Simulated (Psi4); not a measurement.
# InSiNH6 (SMILES N[SiH2][InH2]) at wB97X-V/def2-SVP (core potential)

Aim: the vertical singlet–triplet gap of InSiNH6 at wB97X-V/def2-SVP (core potential), from 2 runs. 

Program for the calculation: Psi4 1.11.

2 further runs of the same task are left out: 2 set aside as unsound or not needed. Runs told in other sessions of the task aren't counted.

### Step 1. The system as given

InSiNH6 has 9 atoms, charge 0, and is taken as a singlet. As SMILES, `N[SiH2][InH2]`. The shape is that of a PBE0-D4/def2-TZVP optimisation. This is one conformer, not always the lowest.

Bond lengths: N1–Si2 1.729 Å, Si2–In3 2.572 Å, N1–H4 1.007 Å, N1–H5 1.008 Å, Si2–H6 1.491 Å, Si2–H7 1.501 Å, In3–H8 1.735 Å, In3–H9 1.730 Å. Some angles: N1–Si2–In3 109.0°, N1–Si2–H6 107.5°, N1–Si2–H7 115.0°, In3–Si2–H6 111.6°, In3–Si2–H7 108.8°, Si2–N1–H4 119.3°, Si2–N1–H5 120.1°, Si2–In3–H8 120.6°, Si2–In3–H9 122.7°, H6–Si2–H7 104.9°.

### Step 2. A single-point energy at wB97X-V/def2-SVP (core potential)

File h6innsi.xyz:

```xyz
9
H6InNSi
N     -0.891500     0.591400    -1.336400
Si     0.373800     0.744000    -0.168700
In     0.267200    -1.255400     1.446100
H     -1.095600    -0.314200    -1.726600
H     -1.035700     1.316000    -2.022500
H      0.170000     2.036500     0.545200
H      1.758900     0.832100    -0.740700
H     -0.551200    -2.716800     0.991900
H      1.004100    -1.233700     3.011600
```

File calc.py:

```python
import psi4

psi4.set_memory(2200000000)
psi4.set_num_threads(1)
psi4.set_output_file('psi4.out', False)

with open('h6innsi.xyz') as f:
    atoms = ''.join(f.readlines()[2:])
mol = psi4.geometry('0 1\n' + atoms + 'symmetry c1\nno_reorient\nno_com')

psi4.set_options({
    'puream': True,
    'e_convergence': 1e-09,
    'd_convergence': 1e-08,
    'scf_type': 'pk',
    'dft_radial_points': 99,
    'dft_spherical_points': 590,
})

energy_value = psi4.energy("wb97x-v/def2-SVP")
print(f'total energy {energy_value:.8f} hartree = {energy_value * 27.211386:.5f} eV')
for k, v in sorted(psi4.core.scalar_variables().items()):
    print(f'{k:45s} {v:18.10f}')
```

Run with:

```sh
$ python calc.py
```

psi4.out:

```text
[...]
    !!!  WARNING: ECP capability is in beta. Please check occupations closely.  !!!
[...]
  Running in c1 symmetry.
[...]
  Nuclear repulsion =  171.526686821222199
[...]
  Multiplicity = 1
[...]
  Nalpha       = 24
  Nbeta        = 24
[...]
    Number of basis functions: 88
[...]
   @RKS iter   1:  -537.60209507620971   -1.36468e+00   6.32188e-03 DIIS/ADIIS
[...]
   @RKS iter  11:  -537.75015277248554   -1.52340e-11   6.71171e-09 DIIS
[...]
    Orbital Energies [Eh]
    ---------------------
    Doubly Occupied:
       1A    -66.129526     2A    -14.395899     3A     -5.389239
       4A     -4.780235     5A     -3.743189     6A     -3.742502
       7A     -3.742071     8A     -3.196729     9A     -3.183354
      10A     -3.183157    11A     -0.961857    12A     -0.882194
      13A     -0.875234    14A     -0.874470    15A     -0.871970
      16A     -0.868648    17A     -0.647368    18A     -0.596411
      19A     -0.522983    20A     -0.495253    21A     -0.448352
      22A     -0.379261    23A     -0.362222    24A     -0.333417
[...]
  @RKS Final Energy:  -537.75015277248554
   => Energetics <=
    Nuclear Repulsion Energy =            171.5266868212221993
    One-Electron Energy =               -1155.6241742932950274
    Two-Electron Energy =                 479.2476880519120073
    DFT Exchange-Correlation Energy =     -33.0896179177826468
    Empirical Dispersion Energy =           0.0000000000000000
    VV10 Nonlocal Energy =                  0.1892645654578682
    Total Energy =                       -537.7501527724855350
[...]
 Multipole Moments:
 ------------------------------------------------------------------------------------
     Multipole            Electronic (a.u.)      Nuclear  (a.u.)        Total (a.u.)
 ------------------------------------------------------------------------------------
 L = 1.  Multiply by 2.5417464519 to convert [e a0] to [Debye]
 Dipole X            :         -9.2978293            9.1734865           -0.1243428
 Dipole Y            :         22.4668170          -22.4644973            0.0023198
 Dipole Z            :        -35.9057798           35.3575317           -0.5482481
 Magnitude           :                                                    0.5621766
[...]
```

On the terminal:

```text
total energy -537.75015277 hartree = -14632.92698 eV
CURRENT ENERGY                                   -537.7501527725
CURRENT REFERENCE ENERGY                         -537.7501527725
DD SOLVATION ENERGY                                 0.0000000000
DFT FUNCTIONAL TOTAL ENERGY                      -537.7501527725
DFT TOTAL ENERGY                                 -537.7501527725
DFT VV10 ENERGY                                     0.1892645655
DFT XC ENERGY                                     -33.0896179178
GRID ELECTRONS ALPHA                               24.0000001092
GRID ELECTRONS BETA                                24.0000001092
GRID ELECTRONS TOTAL                               48.0000002184
NUCLEAR REPULSION ENERGY                          171.5266868212
ONE-ELECTRON ENERGY                             -1155.6241742933
PCM POLARIZATION ENERGY                             0.0000000000
PE ENERGY                                           0.0000000000
SCF ITERATION ENERGY                             -537.7501527725
SCF ITERATIONS                                     11.0000000000
SCF TOTAL ENERGY                                 -537.7501527725
TWO-ELECTRON ENERGY                               479.2476880519
XC GRID RADIAL POINTS                              99.0000000000
XC GRID SPHERICAL POINTS                          590.0000000000
XC GRID TOTAL POINTS                           499623.0000000000
```

It took 1.7 min on 1 thread of Intel Xeon 6975P-C (Granite Rapids), shared host; peak memory 1.4 GiB.

### Step 3. The triplet

File input.inp:

```
memory 2.2 GB

molecule system {
  0 3
  N     -0.891500     0.591400    -1.336400
  Si     0.373800     0.744000    -0.168700
  In     0.267200    -1.255400     1.446100
  H     -1.095600    -0.314200    -1.726600
  H     -1.035700     1.316000    -2.022500
  H      0.170000     2.036500     0.545200
  H      1.758900     0.832100    -0.740700
  H     -0.551200    -2.716800     0.991900
  H      1.004100    -1.233700     3.011600
  units angstrom
  symmetry c1
}

set {
  basis                def2-SVP
  reference            uks
  puream               true
  e_convergence        1e-09
  d_convergence        1e-08
  scf_type             pk
  dft_radial_points    99
  dft_spherical_points 590
  maxiter              100
}

e_tot = energy('wb97x-v')
```

Run with:

```sh
$ psi4 -i input.inp -o input.out -n 1
```

input.out:

```text
[...]
    !!!  WARNING: ECP capability is in beta. Please check occupations closely.  !!!
[...]
  Running in c1 symmetry.
[...]
  Nuclear repulsion =  171.526686821222199
[...]
  Multiplicity = 3
[...]
  Nalpha       = 25
  Nbeta        = 23
[...]
    Number of basis functions: 88
[...]
   @UKS iter   1:  -537.47653551484700   -1.24580e+00   5.99766e-03 DIIS/ADIIS
[...]
   @UKS iter  18:  -537.61210646180450   -1.09139e-11   6.76486e-09 DIIS
[...]
   @S^2 Observed:                2.004522528E+00
[...]
    Orbital Energies [Eh]
    ---------------------
    Alpha Occupied:
       1A    -66.199033     2A    -14.439473     3A     -5.456573
       4A     -4.772683     5A     -3.814545     6A     -3.808853
       7A     -3.807451     8A     -3.185366     9A     -3.178064
      10A     -3.176033    11A     -1.004370    12A     -0.875457
      13A     -0.873622    14A     -0.867139    15A     -0.863508
      16A     -0.858111    17A     -0.700352    18A     -0.636684
      19A     -0.553895    20A     -0.534117    21A     -0.493527
      22A     -0.406146    23A     -0.385557    24A     -0.384111
      25A     -0.199204
    Alpha Virtual:
[...]
  @UKS Final Energy:  -537.61210646180450
   => Energetics <=
    Nuclear Repulsion Energy =            171.5266868212221993
    One-Electron Energy =               -1154.4213202252142310
    Two-Electron Energy =                 478.1188626904558987
    DFT Exchange-Correlation Energy =     -33.0246697867321473
    Empirical Dispersion Energy =           0.0000000000000000
    VV10 Nonlocal Energy =                  0.1883340384637036
    Total Energy =                       -537.6121064618045011
  UHF NO Occupations:
  HONO-2 :   23  A 1.9992145
  HONO-1 :   24  A 1.0000000
[...]
 Multipole Moments:
 ------------------------------------------------------------------------------------
     Multipole            Electronic (a.u.)      Nuclear  (a.u.)        Total (a.u.)
 ------------------------------------------------------------------------------------
 L = 1.  Multiply by 2.5417464519 to convert [e a0] to [Debye]
 Dipole X            :          6.8564712           -6.9317618           -0.0752905
 Dipole Y            :        -40.7083218           41.6890252            0.9807034
 Dipole Z            :         42.6327692          -44.1356534           -1.5028842
 Magnitude           :                                                    1.7961372
[...]
```

Run time: 2.7 min. Hardware: 1 thread of Intel Xeon 6975P-C (Granite Rapids), shared host; peak memory 1.4 GiB.

### Step 4. Results

At wB97X-V/def2-SVP (core potential):

| quantity | value |
| --- | --- |
| singlet: total energy | -537.75015 Eh |
| singlet: dipole moment | 1.43 D |
| singlet: HOMO energy | -9.07 eV |
| singlet: LUMO energy | -0.07 eV |
| singlet: HOMO–LUMO gap | 9.01 eV |
| triplet: total energy | -537.61211 Eh |
| triplet: dipole moment | 4.57 D |
| triplet: HOMO energy (highest over α and β) | -5.42 eV |
| triplet: LUMO energy (lowest over α and β) | -3.74 eV |
| triplet: ⟨S²⟩ | 2.005 |
| vertical energy of the triplet above the singlet | 3.756 eV |

In words: At this shape the triplet lies 3.76 eV (362 kJ/mol) above the singlet.
